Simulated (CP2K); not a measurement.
# SnNH3F2 (SMILES [NH2][SnH]([F])[F]): a chain of runs

Wanted: a geometry optimisation (GFN2-xTB), then a structure relaxation (GFN2-xTB), then a structure relaxation (GFN2-xTB), then a structure relaxation (GFN2-xTB), then a geometry optimisation (GFN2-xTB), then a structure relaxation (GFN2-xTB) of SnNH3F2. 

The calculation is run with CP2K 2026.2.

## (1) The molecule

SnNH3F2: 7 atoms, total charge 0, spin state singlet. As SMILES, `[NH2][SnH]([F])[F]`. One bond was lengthened or shortened from a relaxed shape. The run starts from this shape.

Bond lengths: N1–Sn2 1.988 Å, Sn2–F3 1.906 Å, Sn2–F4 1.907 Å, N1–H5 0.910 Å, N1–H6 1.011 Å, Sn2–H7 1.695 Å. Angles: N1–Sn2–F3 104.1°, N1–Sn2–F4 104.0°, F3–Sn2–F4 106.9°, N1–Sn2–H7 126.8°, F3–Sn2–H7 106.8°, F4–Sn2–H7 106.9°, Sn2–N1–H5 115.0°, Sn2–N1–H6 115.0°, H5–N1–H6 109.3°.

## (2) A structure relaxation at GFN2-xTB (held atoms (5, 1), held value 0.9099 angstrom, restraint k 0.5 a.u.) (run 1)

calc.inp reads:

```
&GLOBAL
 PROJECT_NAME calc
 RUN_TYPE GEO_OPT
 PRINT_LEVEL LOW
&END GLOBAL
&MOTION
 &GEO_OPT
  OPTIMIZER BFGS
  MAX_ITER 100
  MAX_FORCE 0.001
  RMS_FORCE 6.7E-04
 &END GEO_OPT
 &CONSTRAINT
  &COLLECTIVE
   COLVAR 1
   INTERMOLECULAR T
   TARGET [angstrom] 0.9099
   &RESTRAINT
    K 0.5
   &END RESTRAINT
  &END COLLECTIVE
 &END CONSTRAINT
 &PRINT
  &TRAJECTORY
   &EACH
    GEO_OPT 1
   &END EACH
  &END TRAJECTORY
  &FORCES ON
   &EACH
    GEO_OPT 1
   &END EACH
  &END FORCES
  &RESTART OFF
  &END RESTART
  &RESTART_HISTORY OFF
  &END RESTART_HISTORY
 &END PRINT
&END MOTION
&FORCE_EVAL
 METHOD QUICKSTEP
 &DFT
  &QS
   METHOD XTB
   EPS_DEFAULT 1.0E-10
   &XTB
    GFN_TYPE TBLITE
    &TBLITE
     METHOD GFN2
    &END TBLITE
    CHECK_ATOMIC_CHARGES F
   &END XTB
  &END QS
  &POISSON
   PERIODIC NONE
   POISSON_SOLVER ANALYTIC
  &END POISSON
  &SCF
   SCF_GUESS ATOMIC
   EPS_SCF 1.0E-07
   MAX_SCF 150
   ADDED_MOS 8
   &DIAGONALIZATION
    ALGORITHM STANDARD
   &END DIAGONALIZATION
   &MIXING
    METHOD DIRECT_P_MIXING
    ALPHA 0.4
   &END MIXING
   &SMEAR ON
    METHOD FERMI_DIRAC
    ELECTRONIC_TEMPERATURE [K] 300
   &END SMEAR
  &END SCF
  &PRINT
   &MOMENTS
    PERIODIC F
    REFERENCE COM
    MAX_MOMENT 1
   &END MOMENTS
   &MULLIKEN OFF
   &END MULLIKEN
   &HIRSHFELD OFF
   &END HIRSHFELD
  &END PRINT
 &END DFT
 &SUBSYS
  &CELL
   ABC 13.3 13.7 12.7
   PERIODIC NONE
  &END CELL
  &COORD
   UNIT bohr
   N     -1.5775131     1.9356106     0.1598160
   Sn     0.9522632    -0.8405861     0.0441648
   F      1.7136339    -1.4806363     3.5068989
   F     -0.9170539    -3.6768760    -1.1565672
   H     -1.0282000     3.3903576     0.8936515
   H     -2.4027565     2.3445473    -1.5141034
   H      3.7422549    -0.8305705    -1.5307330
  &END COORD
  &TOPOLOGY
   &CENTER_COORDINATES
   &END CENTER_COORDINATES
  &END TOPOLOGY
  &COLVAR
   &DISTANCE
    ATOMS 5 1
   &END DISTANCE
  &END COLVAR
 &END SUBSYS
&END FORCE_EVAL
```

Command:

```
$ OMP_NUM_THREADS=1 cp2k.psmp calc.inp > calc.out
```

Standard output:

```text
CP2K| version string:                                       CP2K version 2026.2
 CP2K| Input file name                                                  calc.inp

 GLOBAL| Basis set file name                                           BASIS_SET
 GLOBAL| Potential file name                                           POTENTIAL
 GLOBAL| Coordinate file name                                      __STD_INPUT__
 GLOBAL| Method name                                                        CP2K
 GLOBAL| Project name                                                       calc
 GLOBAL| Run type                                                        GEO_OPT
 GLOBAL| FFT library                                                       FFTW3
 GLOBAL| Diagonalization library                                       ScaLAPACK
 GLOBAL| Global print level                                                  LOW
 GLOBAL| Total number of message passing processes                             1
 GLOBAL| Number of threads for this process                                    1
 GLOBAL| CPU model name                                                  UNKNOWN

          ----------------------------------------------------------------------
 COLVARS| COLVAR INPUT INDEX:        1
 COLVARS| BOND          >>> ATOMS:                                     5       1
          ----------------------------------------------------------------------
 RESTRAINT| Active restraint on COLLECTIVE section Nr.     1. K [a.u.]= 0.500000

 GENERATE|  Preliminary Number of Bonds generated:                             0
 GENERATE|  Achieved consistency in connectivity generation.

                  #####   #####        #     #   #     #       #
                 #     # #     #      #    ##### #     #   # #####  ####
                 #     # #           #       #   ###   #       #   #    #
                 #     #  #####     #        #   #  #  #   #   #   ######
                 #   # #       #   #         #   #   # #   #   #   #
                 #    #  #     #  #          #   #  #  # # #   #    #   #
                  #### #  #####  #           #   ###   ##  #   #     ###

                                   GFN2-xTB
                                 Version 0.0

 TOTAL NUMBERS AND MAXIMUM NUMBERS

  Total number of            - Atomic kinds:                                   4
                             - Atoms:                                          7
                             - Shell sets:                                    12
                             - Shells:                                        12
                             - Primitive Cartesian functions:                 44
                             - Cartesian basis functions:                     25
                             - Spherical basis functions:                     24

  Maximum angular momentum of the orbital basis functions:                     2

 SCF PARAMETERS         Density guess:                                    ATOMIC
                        --------------------------------------------------------
                        max_scf:                                             150
                        max_scf_history:                                       0
                        max_diis:                                              4
                        --------------------------------------------------------
                        eps_scf:                                        1.00E-07
                        eps_scf_history:                                0.00E+00
                        eps_diis:                                       1.00E-01
                        eps_eigval:                                     1.00E-05
                        --------------------------------------------------------
                        level_shift [a.u.]:                             0.000000
                        added MOs                                        11    0
                        --------------------------------------------------------
                        Mixing method:                           DIRECT_P_MIXING
                        --------------------------------------------------------
                        Smear method:                                FERMI_DIRAC
                        Electronic temperature [K]:                        300.0
                        Electronic temperature [a.u.]:                  9.50E-04
                        Accuracy threshold:                             1.00E-10
                        --------------------------------------------------------
                        No outer SCF

 BFGS| Use rational function optimization for step estimation:                NO
 BFGS| Use model Hessian for initial guess:                                  YES
 BFGS| Restart Hessian:                                                       NO
 BFGS| Trust radius:                                                       0.472

 *******************************************************************************
 ***                     STARTING GEOMETRY OPTIMIZATION                      ***
 ***                                   BFGS                                  ***
 *******************************************************************************

 Extrapolation method: initial_guess

 Number of electrons:                                                         26
 Number of occupied orbitals:                                                 13
 Number of molecular orbitals:                                                24

[... 42 lines left out ...]
  Self-consistent dispersion energy:                           -0.00304353854234
[... 10 lines left out ...]
 TB_DIPOLE| Moment [a.u.]           0.38133316       1.44018567      -0.91796264
[... 48 lines left out ...]
  Electrostatic energy:                                         0.03147474096111
[... 10 lines left out ...]
 TB_DIPOLE| Ref. Point [Bohr]      12.51908025      12.13832333      11.28118758
[... 24 lines left out ...]
 OPT| RMS step size is converged                                              NO
[... 43 lines left out ...]
  Repulsive potential energy:                                   0.06173799310153
[... 10 lines left out ...]
 TB_DIPOLE| Dipole type                                             non-periodic
[... 24 lines left out ...]
 OPT| Convergence limit for RMS step size                           0.0015000000
[... 43 lines left out ...]
  Core Hamiltonian energy:                                    -16.12324236256917
[... 9 lines left out ...]
  Total energy (extrapolated to T->0):                        -16.03197703029688
[... 23 lines left out ...]
 OPT| Maximum step size is converged                                          NO
[... 44 lines left out ...]
  *** SCF run converged in    11 steps ***
[... 10 lines left out ...]
  Total energy:                                               -16.03193186371942
[... 23 lines left out ...]
 OPT| Convergence limit for maximum step size                       0.0030000000
[... 31 lines left out ...]
  Step     Update method      Time    Convergence         Total energy    Change
[... 22 lines left out ...]
  Fermi energy:                                                -0.32013908722232
[... 15 lines left out ...]
 OPT| Total energy [hartree]                                      -16.0298995829
[... 22 lines left out ...]
 OPT| RMS gradient is converged                                               NO
[... 40 lines left out ...]
  Electronic entropic energy:                                  -0.00000000000000
[... 9 lines left out ...]
 TB_DIPOLE| Derivative [a.u.]       0.00000000       0.00000000       0.00000000
[... 28 lines left out ...]
 OPT| Convergence limit for RMS gradient                            0.0006700000
[... 39 lines left out ...]
  Non-self consistent dispersion energy:                        0.00000162552705
[... 10 lines left out ...]
 TB_DIPOLE| Moment [Debye]          1.03009711       3.84873192      -2.44918891
[... 26 lines left out ...]
 OPT| Maximum gradient is converged                                          YES
[... 41 lines left out ...]
  Self-consistent dispersion energy:                           -0.00303200275050
[... 10 lines left out ...]
 TB_DIPOLE| Moment [a.u.]           0.40322073       1.50741126      -0.95859086
[... 26 lines left out ...]
 OPT| Convergence limit for maximum gradient                        0.0010000000
[... 40 lines left out ...]
  Electrostatic energy:                                         0.03252431428818
[... 10 lines left out ...]
 TB_DIPOLE| Ref. Point [Bohr]      12.54756376      12.18990217      11.24932878
[... 24 lines left out ...]
 OPT| RMS step size is converged                                              NO
[... 43 lines left out ...]
  Repulsive potential energy:                                   0.06223234055467
[... 10 lines left out ...]
 TB_DIPOLE| Dipole type                                             non-periodic
[... 24 lines left out ...]
 OPT| Convergence limit for RMS step size                           0.0015000000
[... 43 lines left out ...]
  Core Hamiltonian energy:                                    -16.12406323194870
[... 9 lines left out ...]
  Total energy (extrapolated to T->0):                        -16.03222422686902
[... 23 lines left out ...]
 OPT| Maximum step size is converged                                          NO
[... 44 lines left out ...]
  *** SCF run converged in    11 steps ***
[... 10 lines left out ...]
  Total energy:                                               -16.03222682289214
[... 23 lines left out ...]
 OPT| Convergence limit for maximum step size                       0.0030000000
[... 31 lines left out ...]
  Step     Update method      Time    Convergence         Total energy    Change
[... 21 lines left out ...]
  Fermi energy:                                                -0.31990070951209

  Total energy:                                               -16.03223441441176
  Total energy (extrapolated to T->0):                        -16.03223441441176

 TB_DIPOLE| Dipole type                                             non-periodic
 TB_DIPOLE| Ref. Point [Bohr]      12.54677949      12.19066867      11.24725264
 TB_DIPOLE| Moment [a.u.]           0.40455514       1.49717988      -0.95725786
 TB_DIPOLE| Moment [Debye]          1.02827651       3.80545132      -2.43310655
 TB_DIPOLE| Derivative [a.u.]       0.00000000       0.00000000       0.00000000

 ENERGY| Total FORCE_EVAL ( QS ) energy [hartree]            -16.029961531360478

 OPT| **************************************************************************
 OPT| Step number                                                             13
 OPT| Optimization method                                                   BFGS
 OPT| Total energy [hartree]                                      -16.0299615314
 OPT| Effective energy change [hartree]                            -0.0000003196
 OPT| Predicted energy change [hartree]                            -0.0000002445
 OPT| Scaling factor                                                0.0000000000
 OPT| Step size                                                     0.0012642447
 OPT| Trust radius                                                  0.4724315332
 OPT| Decrease in energy                                                     YES
 OPT| Used time [s]                                                        0.019
 OPT|
 OPT| Maximum step size                                             0.0012642447
 OPT| Convergence limit for maximum step size                       0.0030000000
 OPT| Maximum step size is converged                                         YES
 OPT|
 OPT| RMS step size                                                 0.0006233419
 OPT| Convergence limit for RMS step size                           0.0015000000
 OPT| RMS step size is converged                                             YES
 OPT|
 OPT| Maximum gradient                                              0.0000981667
 OPT| Convergence limit for maximum gradient                        0.0010000000
 OPT| Maximum gradient is converged                                          YES
 OPT|
 OPT| RMS gradient                                                  0.0000397721
 OPT| Convergence limit for RMS gradient                            0.0006700000
 OPT| RMS gradient is converged                                              YES
 OPT| **************************************************************************
 OPT| Estimated peak process memory after this step [MiB]                    141

 *******************************************************************************
 ***                    GEOMETRY OPTIMIZATION COMPLETED                      ***
 *******************************************************************************

 write_final_structure: Optimization converged, writing XYZ file gladly:
  calc-FINAL-1_13.xyz

 write_final_structure: Optimization converged, writing CIF file gladly:
  calc-FINAL-1_13.cif

 write_final_structure: Done!

                    Reevaluating energy at the minimum

 Extrapolation method: ASPC

 Number of electrons:                                                         26
 Number of occupied orbitals:                                                 13
 Number of molecular orbitals:                                                24

 Number of orbital functions:                                                 24
 Number of independent orbital functions:                                     24

 SCF WAVEFUNCTION OPTIMIZATION

  Step     Update method      Time    Convergence         Total energy    Change
  ------------------------------------------------------------------------------
     1 TBLite/Diag 0.40E+00    0.0     3.8819E-09       -16.0322344144 -1.60E+01

  *** SCF run converged in     1 steps ***

  Core Hamiltonian energy:                                    -16.12398481385783
  Repulsive potential energy:                                   0.06213039195238
  Electrostatic energy:                                         0.03264997101552
  Self-consistent dispersion energy:                           -0.00303158062311
  Non-self consistent dispersion energy:                        0.00000161710129
  Correction for halogen bonding:                               0.00000000000000
  Electronic entropic energy:                                  -0.00000000000000
  Fermi energy:                                                -0.31990070922207

  Total energy:                                               -16.03223441441176
  Total energy (extrapolated to T->0):                        -16.03223441441176

 TB_DIPOLE| Dipole type                                             non-periodic
 TB_DIPOLE| Ref. Point [Bohr]      12.54677949      12.19066867      11.24725264
 TB_DIPOLE| Moment [a.u.]           0.40455514       1.49717988      -0.95725785
 TB_DIPOLE| Moment [Debye]          1.02827651       3.80545132      -2.43310654
 TB_DIPOLE| Derivative [a.u.]       0.00000000       0.00000000       0.00000000

 ENERGY| Total FORCE_EVAL ( QS ) energy [hartree]            -16.029961531360481

 MEMORY| Estimated peak process memory [MiB]                                 141

 -------------------------------------------------------------------------------
 -                                                                             -
 -                                T I M I N G                                  -
 -                                                                             -
 -------------------------------------------------------------------------------
 SUBROUTINE                       CALLS  ASD         SELF TIME        TOTAL TIME
                                MAXIMUM       AVERAGE  MAXIMUM  AVERAGE  MAXIMUM
 CP2K                                 1  1.0    0.002    0.002    0.326    0.326
 cp_geo_opt                           1  2.0    0.000    0.000    0.320    0.320
 geoopt_bfgs                          1  3.0    0.002    0.002    0.320    0.320
 cp_eval_at                          15  4.0    0.002    0.002    0.311    0.311
 qs_forces                           14  5.0    0.001    0.001    0.304    0.304
 qs_energies                         15  5.9    0.001    0.001    0.284    0.284
 scf_env_do_scf                      15  6.9    0.000    0.000    0.224    0.224
 scf_env_do_scf_inner_loop          173  8.0    0.025    0.025    0.223    0.223
 qs_scf_new_mos                     173  9.0    0.001    0.001    0.150    0.150
 cp_dbcsr_plus_fm_fm_t              202 10.9    0.001    0.001    0.095    0.095
 calculate_dm_sparse                188 10.0    0.001    0.001    0.089    0.089
 dbcsr_multiply_generic             262 12.0    0.006    0.006    0.084    0.084
 make_m2s                           524 13.0    0.003    0.003    0.041    0.041
 rebuild_ks_matrix                  187  9.8    0.000    0.000    0.037    0.037
 build_tblite_ks_matrix             187 10.8    0.032    0.032    0.037    0.037
 -------------------------------------------------------------------------------

 -------------------------------------------------------------------------------
```

Wall time 0.52 s (1 thread of Arm Neoverse V2, shared host).

Step by step:

```
step  energy from the first frame kept (eV)
   1                                 0.0000
   2                                -0.1857
   3                                -0.1880
   4                                -0.1898
   5                                -0.1920
   6                                -0.1926
   7                                -0.1930
   8                                -0.1933
   9                                -0.1935
  10                                -0.1936
  11                                -0.1936
  12                                -0.1937
  13                                -0.1937
  14                                -0.1937
```

After the run. Bond lengths: N1–Sn2 1.992 Å, Sn2–F3 1.919 Å, Sn2–F4 1.919 Å, N1–H5 0.946 Å, N1–H6 1.013 Å, Sn2–H7 1.681 Å. Angles: N1–Sn2–F3 102.2°, N1–Sn2–F4 102.1°, F3–Sn2–F4 106.6°, N1–Sn2–H7 134.1°, F3–Sn2–H7 104.8°, F4–Sn2–H7 104.8°, Sn2–N1–H5 115.5°, Sn2–N1–H6 113.8°, H5–N1–H6 110.0°.

[end of part 1 of 4]
